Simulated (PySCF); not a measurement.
# NiH₆S₆ (-3): ligand-field states, part 2 of 2

PySCF 2.14.0. Atoms count from 0.

### 5 Ligand-field states: state-averaged CASSCF (axial bond length × 1.05) in water

The job: settings as JSON, then the geometry in Å.

```
{"job": {"kind": "lf", "basis": {"metal": "x2c-TZVPall", "ligand": "x2c-SVPall"}, "nevpt": true, "solvent": "water", "reuse": true}, "charge": -3, "metal": "Ni", "open_shell": "d7"}
Ni     0.000000     0.000000     0.000000
S      0.000000     0.000000     2.457000
H      1.320000     0.000000     2.707000
S      0.000000     0.000000    -2.457000
H     -1.320000     0.000000    -2.707000
S      2.340000     0.000000     0.000000
H      2.590000     1.320000     0.000000
S     -2.340000     0.000000     0.000000
H     -2.590000    -1.320000     0.000000
S      0.000000     2.340000     0.000000
H      0.000000     2.590000     1.320000
S     -0.000000    -2.340000     0.000000
H     -0.000000    -2.590000    -1.320000
```

Method: state-averaged CASSCF of the metal d shell, SC-NEVPT2 on the averaged canonical orbitals, state-interaction spin-orbit coupling.

The log of the run:

```text
basis functions 186, electrons 133, active (7e, 5o)
start from the orbitals of the previous structure
stage 1: DIIS on the effective Fock matrix, level shift 0.30
cycle   1  E = -3910.0861191382  dE = -3.910e+03  max|g| = 5.311e+00
cycle   2  E = -3913.0012413018  dE = -2.915e+00  max|g| = 4.475e-01
cycle   3  E = -3913.2111988339  dE = -2.100e-01  max|g| = 8.694e-01
cycle   4  E = -3913.3760506783  dE = -1.649e-01  max|g| = 1.565e-01
cycle   5  E = -3913.4378538545  dE = -6.180e-02  max|g| = 1.659e-01
cycle   6  E = -3913.4435332393  dE = -5.679e-03  max|g| = 1.480e-01
cycle   7  E = -3913.4468088080  dE = -3.276e-03  max|g| = 1.175e-01
cycle   8  E = -3913.4899686170  dE = -4.316e-02  max|g| = 7.829e-02
cycle   9  E = -3913.5227293341  dE = -3.276e-02  max|g| = 1.358e-01
cycle  10  E = -3913.5359387668  dE = -1.321e-02  max|g| = 1.632e-01
cycle  11  E = -3913.5402140296  dE = -4.275e-03  max|g| = 1.886e-01
cycle  12  E = -3913.5373426512  dE =  2.871e-03  max|g| = 1.960e-01
cycle  13  E = -3913.5318307133  dE =  5.512e-03  max|g| = 2.114e-01
cycle  14  E = -3913.5270432815  dE =  4.787e-03  max|g| = 1.883e-01
cycle  15  E = -3913.5430115731  dE = -1.597e-02  max|g| = 1.810e-01
stage 2: quasi-Newton rotations from the point of smallest gradient
cycle  17  E = -3913.5216270855  dE = -3.166e-02  max|g| = 2.645e-01
cycle  18  E = -3913.5702478006  dE = -4.862e-02  max|g| = 8.722e-02
cycle  20  E = -3913.5998923753  dE = -2.964e-02  max|g| = 1.395e-01
cycle  22  E = -3913.6094380560  dE = -9.546e-03  max|g| = 6.935e-02
cycle  23  E = -3913.6155773146  dE = -6.139e-03  max|g| = 1.723e-02
cycle  24  E = -3913.6163870253  dE = -8.097e-04  max|g| = 5.757e-03
cycle  25  E = -3913.6164750232  dE = -8.800e-05  max|g| = 2.552e-03
cycle  26  E = -3913.6164847918  dE = -9.769e-06  max|g| = 8.761e-04
cycle  27  E = -3913.6164859266  dE = -1.135e-06  max|g| = 3.301e-04
cycle  28  E = -3913.6164861550  dE = -2.285e-07  max|g| = 1.339e-04
cycle  29  E = -3913.6164861828  dE = -2.777e-08  max|g| = 5.429e-05
cycle  30  E = -3913.6164861866  dE = -3.745e-09  max|g| = 1.964e-05
cycle  31  E = -3913.6164861871  dE = -5.216e-10  max|g| = 8.206e-06
converged average energy = -3913.6164861871

 mult deg   label        CASSCF/cm-1   NEVPT2/cm-1
   2   1   2Ag                 0.0           0.0
   2   1   2Ag              2396.4        6627.3
   4   1   4Ag            -10054.6       18613.1
   4   1   4Ag            -10077.1       18802.5
   4   1   4Ag             -9929.2       20459.6
   2   1   2Ag              3881.5       28490.8
   2   1   2Ag              3932.6       29859.1
   2   1   2Ag              6533.1       32734.8
   2   1   2Ag              7175.8       33440.0
   2   1   2Ag              7485.6       35392.7
   2   1   2Ag              6973.2       36489.0
   2   1   2Ag             10528.9       38106.5
   2   1   2Ag             11403.2       38114.3
   2   1   2Ag             10653.8       39482.9
   4   1   4Ag             -3102.9       40649.6
   4   1   4Ag             -1196.6       42288.6
   4   1   4Ag              -792.1       43761.6
   2   1   2Ag             14657.8       49285.8
   4   1   4Ag             12236.4       53031.0
   2   1   2Ag             16490.0       53415.6
   2   1   2Ag             16753.7       54306.2
   4   1   4Ag             15126.9       55552.5
   4   1   4Ag             12927.2       57080.9
   2   1   2Ag             16934.5       59078.7
   2   1   2Ag             26534.3       60025.2
   4   1   4Ag             12620.4       60092.7
   2   1   2Ag             19986.8       61315.9
   2   1   2Ag             20766.1       61329.3
   2   1   2Ag             21393.5       62951.4
   2   1   2Ag             33421.3       63546.7
   2   1   2Ag             33466.7       63548.7
   2   1   2Ag             26364.8       64500.5
   2   1   2Ag             23594.3       65066.2
   2   1   2Ag             26919.3       65848.0
   2   1   2Ag             24247.7       66145.3
   2   1   2Ag             32940.5       68734.0
   2   1   2Ag             28546.5       69709.5
   2   1   2Ag             29590.2       70290.3
   2   1   2Ag             28864.8       70660.0
   2   1   2Ag             38672.3       76565.2
   2   1   2Ag             34050.3       82438.8
   2   1   2Ag             34473.6       83949.9
   2   1   2Ag             41396.0       87394.3
   2   1   2Ag             41679.9       87570.4
   2   1   2Ag             41864.4       87634.9
   2   1   2Ag             62372.9       94788.8
   2   1   2Ag             65784.8      100903.0
   2   1   2Ag             65268.8      101008.6
   2   1   2Ag             65584.3      101417.5
   2   1   2Ag             65055.4      101673.8

spin-orbit levels / cm-1
      0.00  x2  2Ag 1.00
   6612.92  x2  2Ag 1.00
  18149.62  x2  4Ag 0.57 4Ag 0.39 4Ag 0.04
  18456.18  x2  4Ag 0.73 4Ag 0.23 4Ag 0.03
  18853.27  x2  4Ag 0.73 4Ag 0.22 4Ag 0.05
  19268.24  x2  4Ag 0.59 4Ag 0.41
  20564.25  x2  4Ag 0.95
  20649.88  x2  4Ag 0.93 4Ag 0.04
  28463.48  x2  2Ag 0.99
  29824.05  x2  2Ag 0.98
  32676.60  x2  2Ag 0.90 2Ag 0.08
  33542.54  x2  2Ag 0.90 2Ag 0.08
  35420.87  x2  2Ag 0.95
  36510.46  x2  2Ag 0.95
  38018.68  x2  2Ag 0.55 2Ag 0.43
  38167.07  x2  2Ag 0.55 2Ag 0.42
  39538.09  x2  2Ag 0.96
  40720.13  x2  4Ag 0.99
  40752.24  x2  4Ag 0.98
  42347.06  x2  4Ag 0.97
  42376.21  x2  4Ag 0.98
  43841.52  x2  4Ag 0.99
  43880.87  x2  4Ag 0.97
  49317.58  x2  2Ag 0.98
  52981.31  x2  4Ag 0.83 2Ag 0.15
  53071.53  x2  4Ag 0.96
  53462.77  x2  2Ag 0.79 4Ag 0.16 4Ag 0.03
  54242.38  x2  2Ag 0.88 4Ag 0.08
  55602.21  x2  4Ag 0.94
  55754.09  x2  4Ag 0.89 2Ag 0.08
```

Wall time 25 s (1 thread of Arm Neoverse V2, shared host); peak memory 0.56 GiB.

Warnings kept with the result: strongly covalent, metal-shell active space is small for this complex.

Key values:

```
             quantity     value
spin-orbit constant ζ  624 cm⁻¹
```

Powder susceptibility:

```
T (K)  χT (cm³ K/mol)  μ(eff)
    2           0.402    1.79
   20           0.403    1.80
  100           0.408    1.81
  300           0.421    1.83
```

### 6 Ligand-field states: state-averaged CASSCF (axial bond length × 1.1) in water

Settings changed since step 5:

```diff
@@ -2,6 +2,6 @@
 Ni     0.000000     0.000000     0.000000
-S      0.000000     0.000000     2.457000
-H      1.320000     0.000000     2.707000
-S      0.000000     0.000000    -2.457000
-H     -1.320000     0.000000    -2.707000
+S      0.000000     0.000000     2.574000
+H      1.320000     0.000000     2.824000
+S      0.000000     0.000000    -2.574000
+H     -1.320000     0.000000    -2.824000
 S      2.340000     0.000000     0.000000
```

Method: state-averaged CASSCF of the metal d shell, SC-NEVPT2 on the averaged canonical orbitals, state-interaction spin-orbit coupling.

The log of the run:

```text
basis functions 186, electrons 133, active (7e, 5o)
start from the orbitals of the previous structure
stage 1: DIIS on the effective Fock matrix, level shift 0.30
cycle   1  E = -3912.8600570364  dE = -3.913e+03  max|g| = 2.317e+00
cycle   2  E = -3913.5561202370  dE = -6.961e-01  max|g| = 1.953e-01
cycle   3  E = -3913.2703972516  dE =  2.857e-01  max|g| = 3.290e-01
cycle   4  E = -3913.2008512114  dE =  6.955e-02  max|g| = 2.715e-01
cycle   5  E = -3912.9062109647  dE =  2.946e-01  max|g| = 6.005e-01
cycle   6  E = -3912.4185493972  dE =  4.877e-01  max|g| = 9.959e-01
cycle   7  E = -3912.0619429154  dE =  3.566e-01  max|g| = 1.175e+00
cycle   8  E = -3911.8960174484  dE =  1.659e-01  max|g| = 1.253e+00
cycle   9  E = -3911.8241619802  dE =  7.186e-02  max|g| = 1.295e+00
cycle  10  E = -3911.7986588357  dE =  2.550e-02  max|g| = 1.302e+00
cycle  11  E = -3911.8010594011  dE = -2.401e-03  max|g| = 1.303e+00
cycle  12  E = -3911.9023528669  dE = -1.013e-01  max|g| = 1.191e+00
cycle  13  E = -3912.3343500705  dE = -4.320e-01  max|g| = 9.531e-01
cycle  14  E = -3912.7695159823  dE = -4.352e-01  max|g| = 7.014e-01
cycle  15  E = -3913.2416517812  dE = -4.721e-01  max|g| = 2.755e-01
stage 2: quasi-Newton rotations from the point of smallest gradient
cycle  17  E = -3913.6198694707  dE = -6.375e-02  max|g| = 7.949e-02
cycle  19  E = -3913.6239603527  dE = -4.091e-03  max|g| = 3.929e-02
cycle  20  E = -3913.6254650011  dE = -1.505e-03  max|g| = 6.977e-03
cycle  21  E = -3913.6255806097  dE = -1.156e-04  max|g| = 2.869e-03
cycle  22  E = -3913.6256030430  dE = -2.243e-05  max|g| = 1.195e-03
cycle  23  E = -3913.6256043540  dE = -1.311e-06  max|g| = 3.142e-04
cycle  24  E = -3913.6256045868  dE = -2.328e-07  max|g| = 1.416e-04
cycle  25  E = -3913.6256046082  dE = -2.139e-08  max|g| = 5.701e-05
cycle  26  E = -3913.6256046136  dE = -5.352e-09  max|g| = 2.312e-05
cycle  27  E = -3913.6256046140  dE = -4.079e-10  max|g| = 8.649e-06
converged average energy = -3913.6256046140

 mult deg   label        CASSCF/cm-1   NEVPT2/cm-1
   2   1   2Ag                 0.0           0.0
   2   1   2Ag              4443.0       12992.8
   4   1   4Ag             -9853.4       19565.0
   4   1   4Ag             -9886.0       20055.1
   4   1   4Ag             -9668.1       22727.7
   2   1   2Ag              2795.4       25734.6
   2   1   2Ag              2849.4       27911.1
   2   1   2Ag              6581.8       33656.6
   2   1   2Ag              7976.0       35378.6
   2   1   2Ag              8426.7       38670.4
   4   1   4Ag             -4709.7       39053.6
   2   1   2Ag             10087.5       39398.5
   2   1   2Ag             11938.1       39652.4
   2   1   2Ag              7477.0       39824.2
   2   1   2Ag             10229.8       41303.0
   4   1   4Ag             -1265.1       41857.7
   4   1   4Ag              -623.1       44220.7
   2   1   2Ag             15270.1       49332.9
   4   1   4Ag             11734.2       52174.6
   4   1   4Ag             12583.1       53416.5
   2   1   2Ag             17498.7       54615.6
   2   1   2Ag             17853.1       55586.5
   2   1   2Ag             25083.1       56249.3
   2   1   2Ag             15971.8       58114.6
   4   1   4Ag             16695.2       58523.7
   2   1   2Ag             18982.9       59936.4
   2   1   2Ag             20751.7       61496.7
   2   1   2Ag             24886.3       62391.1
   2   1   2Ag             21833.9       64091.9
   4   1   4Ag             11333.2       64098.8
   2   1   2Ag             22850.9       64622.8
   2   1   2Ag             25823.3       64636.3
   2   1   2Ag             34978.3       66824.4
   2   1   2Ag             24656.6       67440.6
   2   1   2Ag             35158.9       67539.7
   2   1   2Ag             28719.1       71675.5
   2   1   2Ag             34087.9       73647.1
   2   1   2Ag             29159.0       73689.0
   2   1   2Ag             30496.9       73691.6
   2   1   2Ag             39168.5       78133.7
   2   1   2Ag             32874.8       81614.8
   2   1   2Ag             33524.8       83058.8
   2   1   2Ag             40599.6       86052.9
   2   1   2Ag             41262.2       86394.8
   2   1   2Ag             41377.0       86517.7
   2   1   2Ag             61066.4       93526.5
   2   1   2Ag             64937.8      101034.1
   2   1   2Ag             67144.1      101155.5
   2   1   2Ag             64646.3      101849.2
   2   1   2Ag             65455.8      101993.7

spin-orbit levels / cm-1
      0.00  x2  2Ag 1.00
  12949.59  x2  2Ag 0.99
  19201.35  x2  4Ag 0.70 4Ag 0.29
  19467.65  x2  4Ag 0.88 4Ag 0.10
  20111.77  x2  4Ag 0.89 4Ag 0.09
  20455.43  x2  4Ag 0.70 4Ag 0.30
  22781.92  x2  4Ag 0.98
  22862.28  x2  4Ag 0.96
  25737.02  x2  2Ag 0.98
  27927.54  x2  2Ag 0.98
  33602.27  x2  2Ag 0.96 2Ag 0.03
  35432.22  x2  2Ag 0.95 2Ag 0.03
  38438.13  x2  2Ag 0.70 4Ag 0.27
  39165.79  x2  4Ag 0.98
  39278.59  x2  2Ag 0.64 4Ag 0.15 2Ag 0.13
  39413.90  x2  4Ag 0.53 2Ag 0.21 2Ag 0.18
  39605.86  x2  2Ag 0.82 2Ag 0.06 4Ag 0.04
  39878.63  x2  2Ag 0.72 2Ag 0.15 2Ag 0.05
  41361.18  x2  2Ag 0.96
  41917.88  x2  4Ag 0.99
  41998.09  x2  4Ag 0.93 2Ag 0.03
  44292.54  x2  4Ag 0.99
  44338.52  x2  4Ag 0.97
  49348.29  x2  2Ag 0.97
  52183.37  x2  4Ag 0.97
  52247.50  x2  4Ag 0.97
  53427.92  x2  4Ag 0.96
  53531.54  x2  4Ag 0.96
  54653.79  x2  2Ag 0.94
  55573.94  x2  2Ag 0.95
```

Wall time 22 s (1 thread of Arm Neoverse V2, shared host); peak memory 0.56 GiB.

Warnings kept with the result: strongly covalent, metal-shell active space is small for this complex.

In short:

```
             quantity     value
spin-orbit constant ζ  626 cm⁻¹
```

Powder susceptibility:

```
T (K)  χT (cm³ K/mol)  μ(eff)
    2           0.407    1.80
   20           0.408    1.81
  100           0.413    1.82
  300           0.426    1.85
```

### 7 Ligand-field states: state-averaged CASSCF (axial bond length × 1.2) in water

Settings changed since step 6:

```diff
@@ -2,6 +2,6 @@
 Ni     0.000000     0.000000     0.000000
-S      0.000000     0.000000     2.574000
-H      1.320000     0.000000     2.824000
-S      0.000000     0.000000    -2.574000
-H     -1.320000     0.000000    -2.824000
+S      0.000000     0.000000     2.808000
+H      1.320000     0.000000     3.058000
+S      0.000000     0.000000    -2.808000
+H     -1.320000     0.000000    -3.058000
 S      2.340000     0.000000     0.000000
```

Method: state-averaged CASSCF of the metal d shell, SC-NEVPT2 on the averaged canonical orbitals, state-interaction spin-orbit coupling.

The log of the run:

```text
basis functions 186, electrons 133, active (7e, 5o)
start from the orbitals of the previous structure
stage 1: DIIS on the effective Fock matrix, level shift 0.30
cycle   1  E = -3912.2080891919  dE = -3.912e+03  max|g| = 3.390e+00
cycle   2  E = -3913.3961124713  dE = -1.188e+00  max|g| = 3.246e-01
cycle   3  E = -3913.5213980055  dE = -1.253e-01  max|g| = 3.555e-01
cycle   4  E = -3913.4183336110  dE =  1.031e-01  max|g| = 2.675e-01
cycle   5  E = -3913.2151381605  dE =  2.032e-01  max|g| = 4.672e-01
cycle   6  E = -3912.7678269765  dE =  4.473e-01  max|g| = 7.851e-01
cycle   7  E = -3912.4346554013  dE =  3.332e-01  max|g| = 9.718e-01
cycle   8  E = -3912.3247053511  dE =  1.100e-01  max|g| = 1.028e+00
cycle   9  E = -3912.3351388822  dE = -1.043e-02  max|g| = 1.022e+00
cycle  10  E = -3912.3536845449  dE = -1.855e-02  max|g| = 1.012e+00
cycle  11  E = -3912.3606990095  dE = -7.014e-03  max|g| = 1.011e+00
cycle  12  E = -3912.3991353090  dE = -3.844e-02  max|g| = 9.901e-01
cycle  13  E = -3912.4026263886  dE = -3.491e-03  max|g| = 9.868e-01
cycle  14  E = -3912.5672301483  dE = -1.646e-01  max|g| = 8.736e-01
cycle  15  E = -3912.9191545973  dE = -3.519e-01  max|g| = 6.324e-01
stage 2: quasi-Newton rotations from the point of smallest gradient
cycle  17  E = -3913.5393510905  dE = -1.210e-01  max|g| = 3.512e-01
cycle  18  E = -3913.5997968413  dE = -6.045e-02  max|g| = 1.553e-01
cycle  21  E = -3913.6190434082  dE = -1.925e-02  max|g| = 5.761e-02
cycle  22  E = -3913.6304121088  dE = -1.137e-02  max|g| = 1.488e-02
cycle  23  E = -3913.6320137739  dE = -1.602e-03  max|g| = 6.291e-03
cycle  24  E = -3913.6324370614  dE = -4.233e-04  max|g| = 2.748e-03
cycle  25  E = -3913.6324688902  dE = -3.183e-05  max|g| = 7.040e-04
cycle  26  E = -3913.6324741537  dE = -5.263e-06  max|g| = 3.025e-04
cycle  27  E = -3913.6324748233  dE = -6.696e-07  max|g| = 2.101e-04
cycle  28  E = -3913.6324749246  dE = -1.014e-07  max|g| = 3.498e-05
cycle  29  E = -3913.6324749409  dE = -1.625e-08  max|g| = 1.807e-05
cycle  30  E = -3913.6324749432  dE = -2.262e-09  max|g| = 8.457e-06
converged average energy = -3913.6324749432

 mult deg   label        CASSCF/cm-1   NEVPT2/cm-1
   2   1   2Ag                 0.0           0.0
   2   1   2Ag              1471.2       18416.9
   4   1   4Ag             -9271.8       20838.5
   4   1   4Ag             -9323.9       22129.2
   2   1   2Ag              1307.7       22768.2
   2   1   2Ag              7744.6       24032.3
   4   1   4Ag             -9099.9       25288.5
   2   1   2Ag              6828.8       34855.9
   4   1   4Ag             -6471.3       35427.1
   2   1   2Ag              6515.2       37634.1
   2   1   2Ag             10074.0       37988.8
   4   1   4Ag              -789.1       39760.7
   2   1   2Ag              9099.5       40940.4
   2   1   2Ag              8936.3       42008.5
   2   1   2Ag             12720.2       42286.6
   4   1   4Ag               -15.7       42505.2
   2   1   2Ag             10835.6       42709.6
   4   1   4Ag             12133.7       51339.4
   2   1   2Ag             18432.7       52470.5
   2   1   2Ag             18306.6       53492.5
   2   1   2Ag             14697.1       54229.6
   2   1   2Ag             24180.8       54275.6
   2   1   2Ag             18179.0       54517.6
   2   1   2Ag             18791.1       54799.2
   4   1   4Ag             13519.1       55501.3
   2   1   2Ag             21919.3       58990.3
   2   1   2Ag             21710.6       61863.6
   2   1   2Ag             23087.9       62056.6
   4   1   4Ag             20188.9       63479.4
   4   1   4Ag             10178.0       63778.0
   2   1   2Ag             24666.2       64345.7
   2   1   2Ag             26243.9       67355.3
   2   1   2Ag             26456.6       70153.0
   2   1   2Ag             38134.5       74731.5
   2   1   2Ag             29684.8       74781.2
   2   1   2Ag             30020.5       76654.4
   2   1   2Ag             38258.7       77340.9
   2   1   2Ag             36901.8       78029.8
   2   1   2Ag             32261.6       78499.5
   2   1   2Ag             31809.3       78963.2
   2   1   2Ag             41076.3       80610.9
   2   1   2Ag             41107.6       82133.9
   2   1   2Ag             32718.3       82307.4
   2   1   2Ag             42134.9       83909.5
   2   1   2Ag             42446.0       85836.9
   2   1   2Ag             59837.7       91166.3
   2   1   2Ag             65783.8       98514.1
   2   1   2Ag             66455.3      101146.9
   2   1   2Ag             64837.9      102395.4
   2   1   2Ag             70446.2      104927.4

spin-orbit levels / cm-1
      0.00  x2  2Ag 1.00
  18406.89  x2  2Ag 0.99
  20590.53  x2  4Ag 0.84 4Ag 0.15
  20779.23  x2  4Ag 0.96
  22083.66  x2  4Ag 0.89 2Ag 0.04 2Ag 0.04
  22227.38  x2  4Ag 0.73 4Ag 0.13 2Ag 0.10
  22896.55  x2  2Ag 0.82 4Ag 0.13 2Ag 0.03
  24015.56  x2  2Ag 0.76 4Ag 0.13 4Ag 0.07
  25351.00  x2  4Ag 0.98
  25586.14  x2  4Ag 0.84 2Ag 0.13
  34813.00  x2  2Ag 0.98
  35437.47  x2  4Ag 0.97
  35511.28  x2  4Ag 0.99
  37435.10  x2  2Ag 0.74 2Ag 0.23
  38272.09  x2  2Ag 0.74 2Ag 0.23
  39728.48  x2  4Ag 0.93 2Ag 0.03
  39817.20  x2  4Ag 0.99
  41022.42  x2  2Ag 0.96
  42007.19  x2  2Ag 0.40 2Ag 0.38 4Ag 0.17
  42170.53  x2  2Ag 0.58 2Ag 0.21 4Ag 0.17
  42561.02  x2  4Ag 0.87 2Ag 0.10
  42771.87  x2  2Ag 0.58 4Ag 0.30 2Ag 0.10
  42949.03  x2  4Ag 0.45 2Ag 0.30 2Ag 0.23
  51335.98  x2  4Ag 0.94 2Ag 0.04
  51358.35  x2  4Ag 0.98
  52451.67  x2  2Ag 0.86 2Ag 0.07 4Ag 0.04
  53508.74  x2  2Ag 0.86 2Ag 0.07 4Ag 0.04
  54231.23  x2  2Ag 0.51 2Ag 0.45
  54352.54  x2  2Ag 0.50 2Ag 0.45
  54545.05  x2  2Ag 0.85 2Ag 0.10
```

It took 24 s on 1 thread of Arm Neoverse V2, shared host; peak memory 0.56 GiB.

Warnings kept with the result: strongly covalent, metal-shell active space is small for this complex.

In short:

```
             quantity     value
spin-orbit constant ζ  628 cm⁻¹
```

Powder susceptibility:

```
T (K)  χT (cm³ K/mol)  μ(eff)
    2           0.420    1.83
   20           0.421    1.83
  100           0.427    1.85
  300           0.443    1.88
```

### 8 Ligand field across the series

From the NEVPT2 states (cm⁻¹; the spread is that of the fitted one-electron ligand-field levels):

```
step                   setting  ground state    next state  orbital spread  Racah B    ζ  μ(eff), 300 K
   2                  as given           2Eg  4Eg at 17648           24936     1173  620           1.83
   3   axial bond length × 0.9           2Ag  2Ag at 13271           34790     1172  606           1.82
   4  axial bond length × 0.95           2Ag   2Ag at 6696           29604     1181  615           1.82
   5  axial bond length × 1.05           2Ag   2Ag at 6627           26391     1183  624           1.83
   6   axial bond length × 1.1           2Ag  2Ag at 12993           27740     1185  626           1.85
   7   axial bond length × 1.2           2Ag  2Ag at 18417           29914     1211  628           1.88
```

### 9 Outcome

This closing draws on all 2 parts.

```
                                                                 quantity       value
           spin-orbit constant ζ (step 2, state-averaged CASSCF in water)    620 cm⁻¹
        ground multiplicity, μ(eff) at 300 K (step 2, 6 donors at 2.34 Å)  2, 1.83 μB
ground multiplicity, μ(eff) at 300 K (step 3, 6 donors at 2.11 to 2.34 Å)  2, 1.82 μB
ground multiplicity, μ(eff) at 300 K (step 4, 6 donors at 2.22 to 2.34 Å)  2, 1.82 μB
ground multiplicity, μ(eff) at 300 K (step 5, 6 donors at 2.34 to 2.46 Å)  2, 1.83 μB
ground multiplicity, μ(eff) at 300 K (step 6, 6 donors at 2.34 to 2.57 Å)  2, 1.85 μB
ground multiplicity, μ(eff) at 300 K (step 7, 6 donors at 2.34 to 2.81 Å)  2, 1.88 μB
```

**Reading.** In step 2 the ground spin is not settled: NEVPT2 puts multiplicity 2 lowest, 17648 cm⁻¹ below multiplicity 4, and CASSCF favours 4. In step 2, χT goes from 0.23 at 2 K to 0.42 cm³ K/mol at 300 K, as higher levels fill or mix in. In step 3 the ground spin is not settled: NEVPT2 puts multiplicity 2 lowest, 23942 cm⁻¹ below multiplicity 4, and CASSCF favours 4. In step 4 the ground spin is not settled: NEVPT2 puts multiplicity 2 lowest, 21229 cm⁻¹ below multiplicity 4, and CASSCF favours 4. In step 5 the ground spin is not settled: NEVPT2 puts multiplicity 2 lowest, 18613 cm⁻¹ below multiplicity 4, and CASSCF favours 4. In step 6 the ground spin is not settled: NEVPT2 puts multiplicity 2 lowest, 19565 cm⁻¹ below multiplicity 4, and CASSCF favours 4. In step 7 the ground spin is not settled: NEVPT2 puts multiplicity 2 lowest, 20838 cm⁻¹ below multiplicity 4, and CASSCF favours 4. The spread of the ligand-field levels runs from 24936 cm⁻¹ (as given) to 34790 cm⁻¹ (axial bond length × 0.9); μ(eff) at 300 K: 1.82 to 1.88 μB. The bonding is strongly covalent, and an active space of the metal's shell alone is small for it, so these values are rough.
